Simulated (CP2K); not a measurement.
# doublet [BBr3]+, step by step

Wanted: energy and forces (doublet [BBr3]+, UHF/TZVP-MOLOPT-PBE0-GTH), then energy and gradient (singlet BBr3, HF/TZVP-MOLOPT-PBE0-GTH), then energy and forces (doublet [BBr3]+, UHF/TZVP-MOLOPT-PBE0-GTH), then energy and gradient (singlet BBr3, HF/TZVP-MOLOPT-PBE0-GTH), then energy and forces (doublet [BBr3]+, UHF/TZVP-MOLOPT-PBE0-GTH), then energy and gradient (singlet BBr3, HF/TZVP-MOLOPT-PBE0-GTH), then energy and forces (doublet [BBr3]+, UHF/TZVP-MOLOPT-PBE0-GTH) of BBr3. The setting varied is the admm basis. 

Program for the calculation: CP2K 2026.2.

## 1. The molecule

[BBr3]+ has 4 atoms, charge +1, and is taken as a doublet. As SMILES of the parent species, `BrB(Br)Br`. The coordinates come from a GFN2-xTB relaxation. That shape belongs to the parent species and isn't relaxed for this state.

Bond lengths: Br1–B2 1.878 Å, B2–Br3 1.878 Å, B2–Br4 1.878 Å. Angles: Br1–B2–Br3 120.0°, Br1–B2–Br4 120.0°, Br3–B2–Br4 120.0°.

## 2. Energy and gradient at UHF/TZVP-MOLOPT-PBE0-GTH (core potential, admm exchange PBEX, admm type ADMM2) (run 1)

The input, molecule.xyz:

```xyz
4

Br    -1.526220    -0.932290     0.573420
B     -0.000220     0.000700     0.000580
Br     1.687540    -0.444770     0.693780
Br    -0.161100     1.376360    -1.267780
```

The input, run.inp:

```
&GLOBAL
    PROJECT run
    RUN_TYPE ENERGY_FORCE
    PRINT_LEVEL MEDIUM
&END GLOBAL

&FORCE_EVAL
    METHOD QUICKSTEP
    &DFT
        BASIS_SET_FILE_NAME BASIS_MOLOPT_UZH
        BASIS_SET_FILE_NAME BASIS_ADMM
        POTENTIAL_FILE_NAME POTENTIAL_UZH
        CHARGE 1
        MULTIPLICITY 2
        UKS T
        &QS
            METHOD GPW
            EPS_DEFAULT 1.0E-10
        &END QS
        &MGRID
            CUTOFF 400
            REL_CUTOFF 50
            NGRIDS 4
        &END MGRID
        &POISSON
            PERIODIC NONE
            POISSON_SOLVER WAVELET
        &END POISSON
        &SCF
            SCF_GUESS ATOMIC
            EPS_SCF 1.0E-06
            MAX_SCF 30
            &OT
                MINIMIZER DIIS
                PRECONDITIONER FULL_ALL
            &END OT
            &OUTER_SCF
                EPS_SCF 1.0E-06
                MAX_SCF 10
            &END OUTER_SCF
        &END SCF
        &XC
            &XC_FUNCTIONAL NONE
            &END XC_FUNCTIONAL
            &HF
                FRACTION 1
                &SCREENING
                    EPS_SCHWARZ 1.0E-09
                &END SCREENING
                &MEMORY
                    MAX_MEMORY 1750
                &END MEMORY
            &END HF
        &END XC
        &AUXILIARY_DENSITY_MATRIX_METHOD
            ADMM_TYPE ADMM2
            EXCH_CORRECTION_FUNC PBEX
        &END AUXILIARY_DENSITY_MATRIX_METHOD
        &PRINT
            &MOMENTS
                PERIODIC F
                REFERENCE COM
                MAX_MOMENT 1
            &END MOMENTS
            &MO_CUBES
                NLUMO 5
                NHOMO -1
                WRITE_CUBE F
            &END MO_CUBES
            &HIRSHFELD OFF
            &END HIRSHFELD
        &END PRINT
    &END DFT
    &SUBSYS
        &CELL
            ABC 10.2 10.2 10.2
            PERIODIC NONE
        &END CELL
        &TOPOLOGY
            COORD_FILE_NAME molecule.xyz
            COORD_FILE_FORMAT XYZ
            &CENTER_COORDINATES
            &END CENTER_COORDINATES
        &END TOPOLOGY
        &KIND Br
            BASIS_SET ORB TZVP-MOLOPT-PBE0-GTH-q7
            BASIS_SET AUX_FIT cFIT3
            POTENTIAL GTH-PBE0-q7
        &END KIND
        &KIND B
            BASIS_SET ORB TZVP-MOLOPT-PBE0-GTH-q3
            BASIS_SET AUX_FIT cFIT3
            POTENTIAL GTH-PBE0-q3
        &END KIND
    &END SUBSYS
    &PRINT
        &FORCES ON
        &END FORCES
    &END PRINT
&END FORCE_EVAL
```

Command:

```
OMP_NUM_THREADS=2 cp2k.psmp -i run.inp > run.out 2>&1
```

The program printed:

```text
CP2K| version string:                                       CP2K version 2026.2
[...]
 GLOBAL| Method name                                                        CP2K
[...]
 GLOBAL| Run type                                                   ENERGY_FORCE
[...]
 DFT| Spin unrestricted (spin-polarized) Kohn-Sham calculation               UKS
 DFT| Multiplicity                                                             2
[...]
 DFT| Charge                                                                   1
[...]
 QS| Method:                                                                 GPW
[...]
 QS| Density cutoff [a.u.]:                                                200.0
[...]
 QS| Relative density cutoff [a.u.]:                                        25.0
[...]
                             - Atoms:                                          4
[...]
                             - Spherical basis functions:                     68
[...]
 Number of electrons:                                                         12
[...]
     1 OT DIIS     0.15E+00    3.2     0.05812947       -40.6292095523 -4.06E+01
[...]
    12 OT DIIS     0.15E+00    2.7     0.00000098       -42.0817256079 -4.51E-09
  *** SCF run converged in    12 steps ***
[...]
  Overlap energy of the core charge distribution:               0.00000035654029
  Self energy of the core charge distribution:                -91.12025676997852
  Core Hamiltonian energy:                                     20.32406727762209
  Hartree energy:                                              36.45496708833122
  Exchange-correlation energy:                                 -0.02383382888296
  Hartree-Fock Exchange energy:                                -7.71666973150729
  Total energy:                                               -42.08172560787518
[...]
  Dipole moment [Debye]
    X= -0.3809975E+00 Y=  0.3251587E+01 Z= -0.2992083E+01  Total=      4.4351482
[...]
 HOMO - LUMO gap [eV] :    7.226849
 ENERGY| Total FORCE_EVAL ( QS ) energy [hartree]            -42.081725608640056
 FORCES| Atomic forces [hartree/bohr]
 FORCES|   Atom     x               y               z               |f|
 FORCES|      1 -5.45440276E-04  9.99240502E-03 -9.02080681E-03   1.34729588E-02
 FORCES|      2  5.28360918E-03 -4.50767223E-02  4.13448008E-02   6.13939734E-02
 FORCES|      3 -1.78349404E-03  9.80766080E-03 -9.06680402E-03   1.34750880E-02
 FORCES|      4 -2.95478201E-03  2.52780341E-02 -2.32585714E-02   3.44771067E-02
 FORCES| Sum    -1.07144275E-07  1.37766643E-06 -1.38135894E-06
 FORCES| Total atomic force                                       1.95386725E-06
[...]
```

It took 2 min on 2 threads of Intel Xeon 6975P-C (Granite Rapids), shared host; peak memory 1.4 GiB.

## 3. Singlet neutral BBr3: energy and gradient at HF/TZVP-MOLOPT-PBE0-GTH (core potential, admm exchange PBEX, admm type ADMM2) (run 2)

molecule.xyz is that of step 2.

The input, qs.inp:

```
&GLOBAL
    PROJECT_NAME qs
    RUN_TYPE ENERGY_FORCE
    PRINT_LEVEL MEDIUM
&END GLOBAL

&FORCE_EVAL
    METHOD QS
    &DFT
        BASIS_SET_FILE_NAME BASIS_MOLOPT_UZH
        BASIS_SET_FILE_NAME BASIS_ADMM
        POTENTIAL_FILE_NAME POTENTIAL_UZH
        CHARGE 0
        MULTIPLICITY 1
        &QS
            METHOD GPW
            EPS_DEFAULT 1.0E-10
        &END QS
        &MGRID
            CUTOFF 400
            REL_CUTOFF 50
            NGRIDS 4
        &END MGRID
        # no periodic images
        &POISSON
            PERIODIC NONE
            POISSON_SOLVER WAVELET
        &END POISSON
        &SCF
            SCF_GUESS ATOMIC
            EPS_SCF 1.0E-06
            MAX_SCF 100
            ADDED_MOS 3
            &DIAGONALIZATION
                ALGORITHM STANDARD
            &END DIAGONALIZATION
            &MIXING
                METHOD DIRECT_P_MIXING
                ALPHA 0.4
            &END MIXING
        &END SCF
        &XC
            &XC_FUNCTIONAL NONE
            &END XC_FUNCTIONAL
            # exact exchange
            &HF
                FRACTION 1
                &SCREENING
                    EPS_SCHWARZ 1.0E-09
                    SCREEN_ON_INITIAL_P F
                &END SCREENING
                &INTERACTION_POTENTIAL
                    POTENTIAL_TYPE COULOMB
                &END INTERACTION_POTENTIAL
                &MEMORY
                    MAX_MEMORY 1750
                &END MEMORY
            &END HF
        &END XC
        &AUXILIARY_DENSITY_MATRIX_METHOD
            ADMM_TYPE ADMM2
            EXCH_CORRECTION_FUNC PBEX
        &END AUXILIARY_DENSITY_MATRIX_METHOD
        # extra output
        &PRINT
            &MOMENTS
                PERIODIC F
                REFERENCE COM
                MAX_MOMENT 1
            &END MOMENTS
            &MO ON
                ENERGIES T
                OCCUPATION_NUMBERS T
                NDIGITS 6
                &EACH
                    QS_SCF 0
                &END EACH
                ADD_LAST NUMERIC
            &END MO
            &HIRSHFELD OFF
            &END HIRSHFELD
        &END PRINT
    &END DFT
    # atoms, cell and kinds
    &SUBSYS
        &CELL
            ABC [angstrom] 10.2 10.2 10.2
            PERIODIC NONE
        &END CELL
        &TOPOLOGY
            COORD_FILE_NAME molecule.xyz
            COORD_FILE_FORMAT XYZ
            &CENTER_COORDINATES
            &END CENTER_COORDINATES
        &END TOPOLOGY
        &KIND Br
            BASIS_SET ORB TZVP-MOLOPT-PBE0-GTH-q7
            BASIS_SET AUX_FIT FIT3
            POTENTIAL GTH-PBE0-q7
        &END KIND
        &KIND B
            BASIS_SET ORB TZVP-MOLOPT-PBE0-GTH-q3
            BASIS_SET AUX_FIT FIT3
            POTENTIAL GTH-PBE0-q3
        &END KIND
    &END SUBSYS
    # extra output
    &PRINT
        &FORCES ON
        &END FORCES
    &END PRINT
&END FORCE_EVAL
```

Command:

```
OMP_NUM_THREADS=2 cp2k.psmp -i qs.inp -o qs.out
```

The program printed:

```text
CP2K| version string:                                       CP2K version 2026.2
[...]
 GLOBAL| Method name                                                        CP2K
[...]
 GLOBAL| Run type                                                   ENERGY_FORCE
[...]
 DFT| Spin restricted Kohn-Sham (RKS) calculation                            RKS
 DFT| Multiplicity                                                             1
[...]
 DFT| Charge                                                                   0
[...]
 QS| Method:                                                                 GPW
[...]
 QS| Density cutoff [a.u.]:                                                200.0
[...]
 QS| Relative density cutoff [a.u.]:                                        25.0
[...]
                             - Atoms:                                          4
[...]
                             - Spherical basis functions:                     68
[...]
 Number of electrons:                                                         24
[...]
     1 P_Mix/Diag. 0.40E+00    2.2     2.99966726       -40.9014750639 -4.09E+01
[...]
    18 DIIS/Diag.  0.55E-06    1.7     0.00000098       -42.4721198872 -1.20E-11
  *** SCF run converged in    18 steps ***
[...]
  Overlap energy of the core charge distribution:               0.00000035654029
  Self energy of the core charge distribution:                -91.12025676997852
  Core Hamiltonian energy:                                     20.71258461349314
  Hartree energy:                                              35.98450323874527
  Exchange-correlation energy:                                 -0.02298279078439
  Hartree-Fock Exchange energy:                                -8.02596853521692
  Total energy:                                               -42.47211988720115
[...]
  Dipole moment [Debye]
    X= -0.8210494E-03 Y=  0.1531621E-02 Z=  0.4080144E-03  Total=      0.0017851
 ENERGY| Total FORCE_EVAL ( QS ) energy [hartree]            -42.472119887201814
 FORCES| Atomic forces [hartree/bohr]
 FORCES|   Atom     x               y               z               |f|
 FORCES|      1 -9.12268150E-03 -5.51051098E-03  3.43818501E-03   1.11986680E-02
 FORCES|      2  5.04731951E-05 -1.23273134E-04 -7.12701676E-05   1.51073644E-04
 FORCES|      3  1.00562499E-02 -2.61000206E-03  4.16441145E-03   1.11929708E-02
 FORCES|      4 -9.83736920E-04  8.24485260E-03 -7.53143075E-03   1.12101642E-02
 FORCES| Sum     3.04634735E-07  1.06643100E-06 -1.04463044E-07
 FORCES| Total atomic force                                       1.11399727E-06
[...]
```

It took 34 s on 2 threads of Intel Xeon 6975P-C (Granite Rapids), shared host; peak memory 1.1 GiB.

Runs 3 to 6 aren't shown in full; the table further down has their settings and results.

## 4. Energy and gradient at UHF/TZVP-MOLOPT-PBE0-GTH (core potential, admm exchange PBEX, admm type ADMM2) (run 7)

molecule.xyz is that of step 3.

The input, job.inp:

```
&GLOBAL
  PROJECT_NAME job
  RUN_TYPE ENERGY_FORCE
  PRINT_LEVEL MEDIUM
&END GLOBAL

&FORCE_EVAL
  METHOD QUICKSTEP
  &DFT
    BASIS_SET_FILE_NAME BASIS_MOLOPT_UZH
    BASIS_SET_FILE_NAME BASIS_ADMM
    POTENTIAL_FILE_NAME POTENTIAL_UZH
    CHARGE 1
    MULTIPLICITY 2
    LSD T
    &QS
      METHOD GPW
      EPS_DEFAULT 1.0E-10
    &END QS
    &MGRID
      CUTOFF 400
      REL_CUTOFF 50
      NGRIDS 4
    &END MGRID
    &POISSON
      PERIODIC NONE
      POISSON_SOLVER WAVELET
    &END POISSON
    &SCF
      SCF_GUESS ATOMIC
      EPS_SCF 1.0E-06
      MAX_SCF 30
      &OT
        MINIMIZER DIIS
        PRECONDITIONER FULL_ALL
      &END OT
      &OUTER_SCF
        EPS_SCF 1.0E-06
        MAX_SCF 10
      &END OUTER_SCF
    &END SCF
    &XC
      &XC_FUNCTIONAL NONE
      &END XC_FUNCTIONAL
      &HF
        FRACTION 1
        &SCREENING
          EPS_SCHWARZ 1.0E-09
        &END SCREENING
        &MEMORY
          MAX_MEMORY 1750
        &END MEMORY
      &END HF
    &END XC
    &AUXILIARY_DENSITY_MATRIX_METHOD
      ADMM_TYPE ADMM2
      EXCH_CORRECTION_FUNC PBEX
    &END AUXILIARY_DENSITY_MATRIX_METHOD
    &PRINT
      &MOMENTS
        PERIODIC F
        REFERENCE COM
        MAX_MOMENT 1
      &END MOMENTS
      &MO_CUBES
        NLUMO 5
        NHOMO -1
        WRITE_CUBE F
      &END MO_CUBES
      &HIRSHFELD OFF
      &END HIRSHFELD
    &END PRINT
  &END DFT
  &SUBSYS
    &CELL
      ABC 10.2 10.2 10.2
      PERIODIC NONE
    &END CELL
    &TOPOLOGY
      COORD_FILE_NAME molecule.xyz
      COORD_FILE_FORMAT XYZ
      &CENTER_COORDINATES
      &END CENTER_COORDINATES
    &END TOPOLOGY
    &KIND Br
      BASIS_SET ORB TZVP-MOLOPT-PBE0-GTH-q7
      BASIS_SET AUX_FIT pFIT3
      POTENTIAL GTH-PBE0-q7
    &END KIND
    &KIND B
      BASIS_SET ORB TZVP-MOLOPT-PBE0-GTH-q3
      BASIS_SET AUX_FIT pFIT3
      POTENTIAL GTH-PBE0-q3
    &END KIND
  &END SUBSYS
  &PRINT
    &FORCES ON
    &END FORCES
  &END PRINT
&END FORCE_EVAL
```

Command:

```
OMP_NUM_THREADS=2 cp2k.psmp -i job.inp > job.out 2>&1
```

The program printed:

```text
CP2K| version string:                                       CP2K version 2026.2
[...]
 GLOBAL| Method name                                                        CP2K
[...]
 GLOBAL| Run type                                                   ENERGY_FORCE
[...]
 DFT| Spin unrestricted (spin-polarized) Kohn-Sham calculation               UKS
 DFT| Multiplicity                                                             2
[...]
 DFT| Charge                                                                   1
[...]
 QS| Method:                                                                 GPW
[...]
 QS| Density cutoff [a.u.]:                                                200.0
[...]
 QS| Relative density cutoff [a.u.]:                                        25.0
[...]
                             - Atoms:                                          4
[...]
                             - Spherical basis functions:                     68
[...]
 Number of electrons:                                                         12
[...]
     1 OT DIIS     0.15E+00    3.4     0.05757225       -40.6338967436 -4.06E+01
[...]
    13 OT DIIS     0.15E+00    3.2     0.00000086       -42.1057832527 -1.12E-09
  *** SCF run converged in    13 steps ***
[...]
  Overlap energy of the core charge distribution:               0.00000035654029
  Self energy of the core charge distribution:                -91.12025676997852
  Core Hamiltonian energy:                                     20.43535128713237
  Hartree energy:                                              36.35238167591455
  Exchange-correlation energy:                                 -0.00947806253520
  Hartree-Fock Exchange energy:                                -7.76378173977148
  Total energy:                                               -42.10578325269800
[...]
  Dipole moment [Debye]
    X= -0.3817882E+00 Y=  0.3258019E+01 Z= -0.2998236E+01  Total=      4.4440824
[...]
 HOMO - LUMO gap [eV] :    7.252552
 ENERGY| Total FORCE_EVAL ( QS ) energy [hartree]            -42.105783253973293
 FORCES| Atomic forces [hartree/bohr]
 FORCES|   Atom     x               y               z               |f|
 FORCES|      1  1.98017545E-03  1.18539354E-02 -1.02533034E-02   1.57976932E-02
 FORCES|      2  5.47496932E-03 -4.66361976E-02  4.27756498E-02   6.35190242E-02
 FORCES|      3 -4.65616375E-03  1.08532302E-02 -1.05071260E-02   1.58073453E-02
 FORCES|      4 -2.79877518E-03  2.39299120E-02 -2.20152700E-02   3.26365737E-02
 FORCES| Sum     2.05847073E-07  8.79982292E-07 -4.96579065E-08
 FORCES| Total atomic force                                       9.05100967E-07
[...]
```

Run time: 2.2 min. Hardware: 2 threads of Intel Xeon 6975P-C (Granite Rapids), shared host; peak memory 1.4 GiB.

## 5. Overview of the runs

| run | level | admm basis | iteration cap | partner | energy (Eh) | HOMO energy (eV) | LUMO energy (eV) | ⟨S²⟩ | wall time |
| --- | --- | --- | --- | --- | --- | --- | --- | --- | --- |
| 1 | UHF/TZVP-MOLOPT-PBE0-GTH (core potential, admm exchange PBEX, admm type ADMM2) | cFIT3 | 30 | cation | -42.081726 | -16.52 | -9.29 | 0.756 | 2 min |
| 2 | HF/TZVP-MOLOPT-PBE0-GTH (core potential, admm exchange PBEX, admm type ADMM2) | FIT3 | 100 | base | -42.472120 | -11.32 | 1.35 | – | 34 s |
| 3 | UHF/TZVP-MOLOPT-PBE0-GTH (core potential, admm exchange PBEX, admm type ADMM2) | FIT3 | 30 | cation | -42.088387 | -16.49 | -9.23 | 0.756 | 2.1 min |
| 4 | HF/TZVP-MOLOPT-PBE0-GTH (core potential, admm exchange PBEX, admm type ADMM2) | cpFIT3 | 100 | base | -42.482567 | -11.27 | 1.46 | – | 34 s |
| 5 | UHF/TZVP-MOLOPT-PBE0-GTH (core potential, admm exchange PBEX, admm type ADMM2) | cpFIT3 | 30 | cation | -42.098853 | -16.47 | -9.25 | 0.757 | 2.1 min |
| 6 | HF/TZVP-MOLOPT-PBE0-GTH (core potential, admm exchange PBEX, admm type ADMM2) | pFIT3 | 100 | base | -42.487995 | -11.25 | 1.48 | – | 35 s |
| 7 | UHF/TZVP-MOLOPT-PBE0-GTH (core potential, admm exchange PBEX, admm type ADMM2) | pFIT3 | 30 | cation | -42.105783 | -16.44 | -9.19 | 0.757 | 2.2 min |

## 6. Summary of results

| quantity | value |
| --- | --- |
| run 7, UHF/TZVP-MOLOPT-PBE0-GTH: total energy | -42.10578 Eh |
| run 7, UHF/TZVP-MOLOPT-PBE0-GTH: HOMO energy (highest over α and β) | -16.44 eV |
| run 7, UHF/TZVP-MOLOPT-PBE0-GTH: LUMO energy (lowest over α and β) | -9.19 eV |
| run 7, UHF/TZVP-MOLOPT-PBE0-GTH: ⟨S²⟩ | 0.757 |
| run 7, UHF/TZVP-MOLOPT-PBE0-GTH: largest force on an atom | 3.266 eV/Å |
| vertical ionisation energy (to the doublet cation) (run 2, admm basis FIT3) | 10.442 eV |
| vertical ionisation energy (to the doublet cation) (run 4, admm basis cpFIT3) | 10.441 eV |
| vertical ionisation energy (to the doublet cation) (run 6, admm basis pFIT3) | 10.401 eV |

What this shows: The vertical ionisation energy comes to 10.44 eV (1007 kJ/mol). The negative HOMO energy of the first species, 11.32 eV, lies 0.88 eV above that difference. The vertical ionisation energy comes to 10.44 eV (241 kcal/mol). The negative HOMO energy of the first species, 11.27 eV, lies 0.83 eV above that difference. The vertical ionisation energy comes to 10.40 eV (1003 kJ/mol). −ε(HOMO) before ionisation, 11.25 eV, is 0.85 eV above this ionisation energy. All runs together took 10 min, the longest 2.2 min.
